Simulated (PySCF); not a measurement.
# One shape, several levels: C4H6O2S (3-sulfolene)

We compute a comparison of 6 runs (B3LYP/6-31G*, BHLYP/6-31G*, CAM-B3LYP/6-31G*, PBE0/6-31G*, r2SCAN/6-31G*, wB97X/6-31G*) of C4H6O2S (3-sulfolene). Input form: a Python script.

The results are computed with PySCF 2.14.0.

2 further runs of the same task are left out: 2 set aside as unsound or not needed.

## (1) Starting point

The species is C4H6O2S (13 atoms), meant as a singlet with charge 0. As SMILES, `O=S1(=O)CC=CC1`. The coordinates come from a GFN2-xTB relaxation. This is one conformer, not always the lowest.

Bond lengths: O1–S2 1.436 Å, S2–O3 1.436 Å, S2–C4 1.832 Å, C4–C5 1.483 Å, C5–C6 1.324 Å, S2–C7 1.832 Å, C6–C7 1.483 Å, C4–H8 1.087 Å, C4–H9 1.087 Å, C5–H10 1.079 Å, C6–H11 1.079 Å, C7–H12 1.087 Å, C7–H13 1.087 Å. Some angles: O1–S2–O3 117.5°, O1–S2–C4 110.1°, O1–S2–C7 110.1°, O3–S2–C4 110.1°, O3–S2–C7 110.1°, C4–S2–C7 97.1°, S2–C4–C5 102.8°, C4–C5–C6 118.6°, C5–C6–C7 118.6°, S2–C7–C6 102.8°.

## (2) A single-point energy at B3LYP/6-31G(d) (spherical functions) (run 1)

Input file mol.xyz:

```xyz
13

O      0.241720    -2.287290     0.672440
S      0.024630    -0.896100     0.956190
O     -0.164970    -0.521660     2.329960
C     -1.351430    -0.251680    -0.067270
C     -0.676180     0.736910    -0.942590
C      0.629680     0.913840    -0.810610
C      1.355600     0.115320     0.206630
H     -1.789280    -1.079760    -0.618430
H     -2.091440     0.196890     0.590300
H     -1.265460     1.284450    -1.661930
H      1.183780     1.616200    -1.414010
H      1.806610     0.725560     0.984580
H      2.096740    -0.552660    -0.225270
```

Input file input.py:

```python
from pyscf import gto, dft

mol = gto.M(
    atom='mol.xyz',
    max_memory=1860,
    basis='6-31g*',
    verbose=4,
    spin=0,
)

myscf = dft.RKS(mol)
myscf.xc = 'b3lyp'
myscf.conv_tol = 1e-10
myscf.grids.level = 5
myscf.kernel()
if not myscf.converged:
    myscf = myscf.newton().run(myscf.mo_coeff, myscf.mo_occ)

energy = myscf.e_tot
print(f'total energy: {energy:.8f} hartree')
```

Command:

```bash
OMP_NUM_THREADS=1 python input.py
```

Standard output:

```text
PySCF version 2.14.0

[... 85 lines left out ...]
converged SCF energy = -704.573148703565
total energy: -704.57314870 hartree
```

It took 62 s on 1 thread of Intel Xeon at 2.70GHz, shared host; peak memory 0.64 GiB.

## (3) A single-point energy at BHLYP/6-31G(d) (spherical functions) (run 2)

Input file run.py:

```python
from pyscf import gto, dft

mol = gto.M(
    atom='''
O        0.241720      -2.287290       0.672440
S        0.024630      -0.896100       0.956190
O       -0.164970      -0.521660       2.329960
C       -1.351430      -0.251680      -0.067270
C       -0.676180       0.736910      -0.942590
C        0.629680       0.913840      -0.810610
C        1.355600       0.115320       0.206630
H       -1.789280      -1.079760      -0.618430
H       -2.091440       0.196890       0.590300
H       -1.265460       1.284450      -1.661930
H        1.183780       1.616200      -1.414010
H        1.806610       0.725560       0.984580
H        2.096740      -0.552660      -0.225270
''',
    basis='6-31g*',
    spin=0,
    max_memory=1860,
    verbose=3,
)

ks = dft.RKS(mol, xc='bhandhlyp')
ks.conv_tol = 1e-10
ks.grids.level = 5
ks.kernel()
if not ks.converged:
    ks = ks.newton().run(ks.mo_coeff, ks.mo_occ)

e_tot = ks.e_tot
print('Final energy', e_tot)
```

Command:

```bash
OMP_NUM_THREADS=1 python run.py
```

Standard output:

```text
converged SCF energy = -704.384168855527
Final energy -704.3841688555267
```

Wall time 64 s (1 thread of Intel Xeon at 2.70GHz, shared host); peak memory 0.64 GiB.

Runs 3 to 5 aren't shown in full; the table further down has their settings and results.

## (4) A single-point energy at wB97X/6-31G(d) (spherical functions) (run 6)

Input file calc.py:

```python
from pyscf import gto, dft

molecule = gto.M(
    atom='''
O    0.241720  -2.287290   0.672440
S    0.024630  -0.896100   0.956190
O   -0.164970  -0.521660   2.329960
C   -1.351430  -0.251680  -0.067270
C   -0.676180   0.736910  -0.942590
C    0.629680   0.913840  -0.810610
C    1.355600   0.115320   0.206630
H   -1.789280  -1.079760  -0.618430
H   -2.091440   0.196890   0.590300
H   -1.265460   1.284450  -1.661930
H    1.183780   1.616200  -1.414010
H    1.806610   0.725560   0.984580
H    2.096740  -0.552660  -0.225270
''',
    charge=0,
    basis='6-31g*',
    verbose=3,
    max_memory=1860,
    spin=0,
)

myscf = dft.RKS(molecule)
myscf.xc = 'wb97x'
myscf.conv_tol = 1e-10
myscf.grids.level = 5
myscf.kernel()
if not myscf.converged:
    myscf = myscf.newton().run(myscf.mo_coeff, myscf.mo_occ)

energy = myscf.e_tot
print('E = %.10f Eh' % energy)
```

Command:

```bash
OMP_NUM_THREADS=1 python calc.py
```

Standard output:

```text
converged SCF energy = -704.485962811077
E = -704.4859628111 Eh
```

Run time: 1.8 min. Hardware: 1 thread of Intel Xeon at 2.70GHz, shared host; peak memory 0.64 GiB.

## (5) Overview of the runs

```
run                                   level  energy (Eh)  dipole moment (D)  HOMO energy (eV)  LUMO energy (eV)  wall time
  1      B3LYP/6-31G* (spherical functions)  -704.573149               4.90             -7.68             -0.21       62 s
  2      BHLYP/6-31G* (spherical functions)  -704.384169               5.25             -9.05              1.15       64 s
  3  CAM-B3LYP/6-31G* (spherical functions)  -704.427967               5.03             -9.28              1.23    1.7 min
  4       PBE0/6-31G* (spherical functions)  -704.088786               4.90             -7.96             -0.03       72 s
  5     r2SCAN/6-31G* (spherical functions)  -704.378785               4.77             -6.94             -0.88       90 s
  6      wB97X/6-31G* (spherical functions)  -704.485963               5.02            -10.34              2.25    1.8 min
```

## (6) Results

```
            quantity          value
 run 6: total energy  -704.48596 Eh
run 6: dipole moment         5.02 D
  run 6: HOMO energy      -10.34 eV
  run 6: LUMO energy        2.25 eV
run 6: HOMO–LUMO gap       12.60 eV
```

The dipole moment (its size) runs from 4.77 D (r2SCAN/6-31G*) to 5.25 D (BHLYP/6-31G*). The HOMO–LUMO gap runs from 6.06 eV (r2SCAN/6-31G*) to 12.60 eV (wB97X/6-31G*). Totals of different functionals can't be ranked against each other. All runs together took 8.3 min, the longest 1.8 min.
